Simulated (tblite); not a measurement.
# CH7FGe2S (SMILES [F][GeH2][S][CH2][GeH3]): a chain of runs

We compute a single-point energy (GFN1-xTB), then a single-point energy (GFN1-xTB), then a single-point energy (GFN1-xTB), then a single-point energy (GFN1-xTB), then the energy (GFN1-xTB), then a single-point energy (GFN1-xTB), then the energy (GFN1-xTB) of CH7FGe2S. The setting varied is the dielectric constant. The job is set up through a Python script.

The calculation is run with tblite 0.8.0.

5 further runs of the same task are left out: 5 set aside as unsound or not needed.

**1. The molecule**

The species is CH7FGe2S (12 atoms), meant as a singlet with charge 0. SMILES: `[F][GeH2][S][CH2][GeH3]`. The shape comes from GFN2-xTB, which is rough for such elements, and wasn't checked as a minimum. This is one conformer, not always the lowest.

Bond lengths: F1–Ge2 1.764 Å, Ge2–S3 2.193 Å, S3–C4 1.842 Å, C4–Ge5 1.968 Å, Ge2–H6 1.505 Å, Ge2–H7 1.514 Å, C4–H8 1.089 Å, C4–H9 1.089 Å, Ge5–H10 1.496 Å, Ge5–H11 1.490 Å, Ge5–H12 1.495 Å. Some angles: F1–Ge2–S3 106.4°, Ge2–S3–C4 99.7°, S3–C4–Ge5 110.5°, F1–Ge2–H6 103.6°, F1–Ge2–H7 99.2°, S3–Ge2–H6 112.5°, S3–Ge2–H7 117.9°, S3–C4–H8 105.0°, S3–C4–H9 108.8°, Ge5–C4–H8 111.0°.

**2. The energy at GFN1-xTB (GB ε = 1.5) (run 1)**

Input file start.xyz:

```xyz
12

F     -2.738150     0.053660     0.668610
Ge    -1.362110     0.727760     1.542790
S      0.228700    -0.779250     1.453430
C      0.238050    -1.111720    -0.358410
Ge     1.487020     0.100650    -1.276670
H     -1.891550     0.923990     2.937560
H     -1.173470     2.003990     0.750660
H      0.559130    -2.148050    -0.453500
H     -0.781540    -1.038160    -0.733970
H      1.071650     1.522630    -1.070790
H      2.855870    -0.073750    -0.714720
H      1.506410    -0.181760    -2.744990
```

Input file calc.py:

```python
# GFN1-xTB single point
import json
import numpy as np
from tblite.interface import Calculator
from tblite.interface import symbols_to_numbers

symbols = list(map(str, np.loadtxt("start.xyz", skiprows=2, usecols=0, dtype=str, ndmin=1)))
numbers = np.array(symbols_to_numbers(symbols))
positions = np.loadtxt("start.xyz", skiprows=2, usecols=(1, 2, 3), ndmin=2) / 0.5291772

calculator = Calculator("GFN1-xTB", numbers, positions, charge=0, uhf=0)
calculator.add("gb-solvation", 1.5, "p16")
wfn = calculator.singlepoint()

print(f"Total energy: {wfn.get('energy') * 627.5095:.8f} kcal/mol")
eps = np.atleast_2d(wfn.get("orbital-energies")) * 27.211386
occ = np.atleast_2d(wfn.get("orbital-occupations"))
filled = occ.sum(axis=0) if eps.shape[0] == 1 else occ[0]
homo = np.nonzero(filled > 0.5)[0].max()
print("  MO   occupation   energy/eV")
for i in range(max(0, homo - 4), min(eps.shape[1], homo + 5)):
    print(f"{i + 1:4d} {filled[i]:10.4f} {eps[0, i]:12.4f}")
mu = wfn.get("dipole") * 2.541746
print(f"dipole: {np.linalg.norm(mu):.4f} D, components " + " ".join(f"{c:.4f}" for c in mu))
q = wfn.get("charges")
print("Charges:", " ".join(f"{s}{i + 1}={c:+.4f}" for i, (s, c) in enumerate(zip(symbols, q))))
out = {k: np.asarray(wfn.get(k)).tolist() for k in ("energy", "gradient", "charges", "dipole", "orbital-energies", "orbital-occupations")}
out.update(symbols=symbols, positions=(positions * 0.529177210903).tolist())
json.dump(out, open("results.json", "w"))
```

Launch:

```
python calc.py
```

Output:

```text
------------------------------------------------------------
  cycle        total energy    energy error   density error
------------------------------------------------------------
      1     -17.60299580119  -1.7692006E+01   4.3901102E-01
      2     -17.64892430791  -4.5928507E-02   3.3361197E-01
      3     -17.91276988167  -2.6384557E-01   2.1062428E-01
      4     -18.07705705407  -1.6428717E-01   7.0146315E-02
      5     -18.10400846522  -2.6951411E-02   1.8115434E-02
      6     -18.10552169405  -1.5132288E-03   7.0188051E-03
      7     -18.10574854389  -2.2684984E-04   4.3175133E-03
      8     -18.10581095396  -6.2410072E-05   1.3670383E-03
      9     -18.10581752093  -6.5669694E-06   2.7563847E-04
     10     -18.10581781978  -2.9885103E-07   7.0808686E-05
     11     -18.10581783790  -1.8120467E-08   1.1214961E-05
------------------------------------------------------------

 total:                                   0.008 sec
Total energy: -11361.57269855 kcal/mol
  MO   occupation   energy/eV
  12     2.0000     -13.2396
  13     2.0000     -13.1701
  14     2.0000     -12.9645
  15     2.0000     -12.5909
  16     2.0000     -11.6939
  17     0.0000      -7.0990
  18     0.0000      -6.5991
  19     0.0000      -6.5307
  20     0.0000      -5.7081
dipole: 1.3668 D, components 1.2688 0.0070 0.5082
Charges: F1=-0.3510 Ge2=+0.4106 S3=-0.0845 C4=-0.0524 Ge5=+0.1115 H6=-0.0172 H7=-0.0232 H8=+0.0556 H9=+0.0681 H10=-0.0402 H11=-0.0374 H12=-0.0399
```

It took 0.12 s on 1 thread of Intel Xeon Platinum 8488C (Sapphire Rapids), shared host.

**3. A single-point energy at GFN1-xTB (GB ε = 2) (run 2)**

Input file input.xyz:

```xyz
12

F     -2.738150     0.053660     0.668610
Ge    -1.362110     0.727760     1.542790
S      0.228700    -0.779250     1.453430
C      0.238050    -1.111720    -0.358410
Ge     1.487020     0.100650    -1.276670
H     -1.891550     0.923990     2.937560
H     -1.173470     2.003990     0.750660
H      0.559130    -2.148050    -0.453500
H     -0.781540    -1.038160    -0.733970
H      1.071650     1.522630    -1.070790
H      2.855870    -0.073750    -0.714720
H      1.506410    -0.181760    -2.744990
```

Input file job.py:

```python
import json
import numpy as np
from tblite.interface import Calculator
from tblite.interface import symbols_to_numbers

symbols = list(map(str, np.loadtxt("input.xyz", skiprows=2, usecols=0, dtype=str, ndmin=1)))
numbers = np.array(symbols_to_numbers(symbols))
positions = np.loadtxt("input.xyz", skiprows=2, usecols=(1, 2, 3), ndmin=2) / 0.529177210903

calc = Calculator("GFN1-xTB", numbers, positions, charge=0, uhf=0)
calc.add("gb-solvation", 2, "p16")
wfn = calc.singlepoint()

print(f"Total energy: {wfn.get('energy') * 627.5095:.8f} kcal/mol")
eps = np.atleast_2d(wfn.get("orbital-energies")) * 27.211386
occ = np.atleast_2d(wfn.get("orbital-occupations"))
filled = occ.sum(axis=0) if eps.shape[0] == 1 else occ[0]
homo = np.nonzero(filled > 0.5)[0].max()
print("  MO   occupation   energy/eV")
for i in range(max(0, homo - 4), min(eps.shape[1], homo + 5)):
    print(f"{i + 1:4d} {filled[i]:10.4f} {eps[0, i]:12.4f}")
mu = wfn.get("dipole") * 2.541746
print(f"|mu|: {np.linalg.norm(mu):.4f} D, components " + " ".join(f"{c:.4f}" for c in mu))
q = wfn.get("charges")
print("Charges:", " ".join(f"{s}{i + 1}={c:+.4f}" for i, (s, c) in enumerate(zip(symbols, q))))
out = {k: np.asarray(wfn.get(k)).tolist() for k in ("energy", "gradient", "charges", "dipole", "orbital-energies", "orbital-occupations")}
out.update(symbols=symbols, positions=(positions * 0.529177210903).tolist())
json.dump(out, open("results.json", "w"))
```

Launch:

```
python job.py
```

Output:

```text
------------------------------------------------------------
  cycle        total energy    energy error   density error
------------------------------------------------------------
      1     -17.60608899325  -1.7695099E+01   4.3901102E-01
      2     -17.66321034025  -5.7121347E-02   3.3119151E-01
      3     -17.91882221707  -2.5561188E-01   2.0905631E-01
      4     -18.07837515367  -1.5955294E-01   6.9626420E-02
      5     -18.10469352937  -2.6318376E-02   1.7700127E-02
      6     -18.10603202012  -1.3384908E-03   6.8076294E-03
      7     -18.10624608886  -2.1406874E-04   4.1187528E-03
      8     -18.10630051881  -5.4429949E-05   1.2750824E-03
      9     -18.10630581966  -5.3008512E-06   2.5737200E-04
     10     -18.10630608455  -2.6489323E-07   6.9391344E-05
     11     -18.10630610119  -1.6641874E-08   1.0633883E-05
------------------------------------------------------------

 total:                                   0.008 sec
Total energy: -11361.87908841 kcal/mol
  MO   occupation   energy/eV
  12     2.0000     -13.2418
  13     2.0000     -13.1723
  14     2.0000     -12.9674
  15     2.0000     -12.5950
  16     2.0000     -11.6964
  17     0.0000      -7.1022
  18     0.0000      -6.6022
  19     0.0000      -6.5334
  20     0.0000      -5.7103
|mu|: 1.3929 D, components 1.2890 0.0223 0.5275
Charges: F1=-0.3551 Ge2=+0.4121 S3=-0.0840 C4=-0.0524 Ge5=+0.1118 H6=-0.0156 H7=-0.0222 H8=+0.0556 H9=+0.0672 H10=-0.0400 H11=-0.0372 H12=-0.0401
```

Wall time 0.12 s (1 thread of Intel Xeon Platinum 8488C (Sapphire Rapids), shared host).

Runs 3 to 6 aren't shown in full; the table further down has their settings and results.

**4. The energy at GFN1-xTB (GB ε = 80) (run 7)**

input.xyz is that of step 3.

Input file run.py:

```python
import json
import numpy as np
from tblite.interface import Calculator
from tblite.interface import symbols_to_numbers

symbols = list(map(str, np.loadtxt("input.xyz", skiprows=2, usecols=0, dtype=str, ndmin=1)))
numbers = np.array(symbols_to_numbers(symbols))
positions = np.loadtxt("input.xyz", skiprows=2, usecols=(1, 2, 3), ndmin=2) / 0.529177210903

calc = Calculator("GFN1-xTB", numbers, positions, charge=0, uhf=0)
calc.add("gb-solvation", 80, "p16")
wfn = calc.singlepoint()

print(f"total energy: {wfn.get('energy') * 2625.4996:.8f} kJ/mol")
eps = np.atleast_2d(wfn.get("orbital-energies")) * 27.211386
occ = np.atleast_2d(wfn.get("orbital-occupations"))
filled = occ.sum(axis=0) if eps.shape[0] == 1 else occ[0]
homo = np.nonzero(filled > 0.5)[0].max()
print("  MO   occupation   energy/eV")
for i in range(max(0, homo - 4), min(eps.shape[1], homo + 5)):
    print(f"{i + 1:4d} {filled[i]:10.4f} {eps[0, i]:12.4f}")
mu = wfn.get("dipole") * 2.541746
print(f"Dipole moment: {np.linalg.norm(mu):.4f} D, components " + " ".join(f"{c:.4f}" for c in mu))
q = wfn.get("charges")
print("Charges:", " ".join(f"{s}{i + 1}={c:+.4f}" for i, (s, c) in enumerate(zip(symbols, q))))
out = {k: np.asarray(wfn.get(k)).tolist() for k in ("energy", "gradient", "charges", "dipole", "orbital-energies", "orbital-occupations")}
out.update(symbols=symbols, positions=(positions * 0.529177210903).tolist())
json.dump(out, open("results.json", "w"))
```

Launch:

```
python run.py
```

Output:

```text
------------------------------------------------------------
  cycle        total energy    energy error   density error
------------------------------------------------------------
      1     -17.61513656147  -1.7704147E+01   4.3901102E-01
      2     -17.70276251447  -8.7625953E-02   3.2436626E-01
      3     -17.93580543444  -2.3304292E-01   2.0448230E-01
      4     -18.08213016562  -1.4632473E-01   6.8046970E-02
      5     -18.10667257005  -2.4542404E-02   1.6767162E-02
      6     -18.10761832588  -9.4575582E-04   6.1937785E-03
      7     -18.10778909396  -1.7076808E-04   3.5935706E-03
      8     -18.10782500292  -3.5908962E-05   1.0241461E-03
      9     -18.10782757494  -2.5720204E-06   2.1120815E-04
     10     -18.10782775629  -1.8134502E-07   6.3103488E-05
     11     -18.10782776870  -1.2414755E-08   1.1124484E-05
------------------------------------------------------------

 total:                                   0.010 sec
total energy: -47542.09456360 kJ/mol
  MO   occupation   energy/eV
  12     2.0000     -13.2440
  13     2.0000     -13.1761
  14     2.0000     -12.9704
  15     2.0000     -12.6038
  16     2.0000     -11.7014
  17     0.0000      -7.1089
  18     0.0000      -6.6090
  19     0.0000      -6.5391
  20     0.0000      -5.7142
Dipole moment: 1.4761 D, components 1.3516 0.0707 0.5891
Charges: F1=-0.3680 Ge2=+0.4164 S3=-0.0824 C4=-0.0527 Ge5=+0.1128 H6=-0.0104 H7=-0.0193 H8=+0.0553 H9=+0.0645 H10=-0.0393 H11=-0.0363 H12=-0.0408
```

Wall time 0.14 s (1 thread of Intel Xeon Platinum 8488C (Sapphire Rapids), shared host).

**5. Overview of the runs**

```
run                  level  dielectric constant  energy (Eh)  dipole moment (D)  HOMO energy (eV)  LUMO energy (eV)  wall time
  1  GFN1-xTB (GB ε = 1.5)                  1.5   -18.105818               1.37            -11.69             -7.10     0.12 s
  2    GFN1-xTB (GB ε = 2)                    2   -18.106306               1.39            -11.70             -7.10     0.12 s
  3    GFN1-xTB (GB ε = 4)                    4   -18.107068               1.43            -11.70             -7.11     0.14 s
  4    GFN1-xTB (GB ε = 8)                    8   -18.107464               1.46            -11.70             -7.11     0.12 s
  5   GFN1-xTB (GB ε = 20)                   20   -18.107705               1.47            -11.70             -7.11     0.14 s
  6   GFN1-xTB (GB ε = 40)                   40   -18.107787               1.47            -11.70             -7.11     0.12 s
  7   GFN1-xTB (GB ε = 80)                   80   -18.107828               1.48            -11.70             -7.11     0.14 s
```

**6. Results**

```
                                 quantity         value
            run 7, GFN1-xTB: total energy  -18.10783 Eh
           run 7, GFN1-xTB: dipole moment        1.48 D
             run 7, GFN1-xTB: HOMO energy     -11.70 eV
             run 7, GFN1-xTB: LUMO energy      -7.11 eV
           run 7, GFN1-xTB: HOMO–LUMO gap       4.59 eV
run 7, GFN1-xTB: largest force on an atom    0.599 eV/Å
```

In words: Over the runs the total energy spans 0.055 eV. All runs together took 0.9 s, the longest 0.14 s.
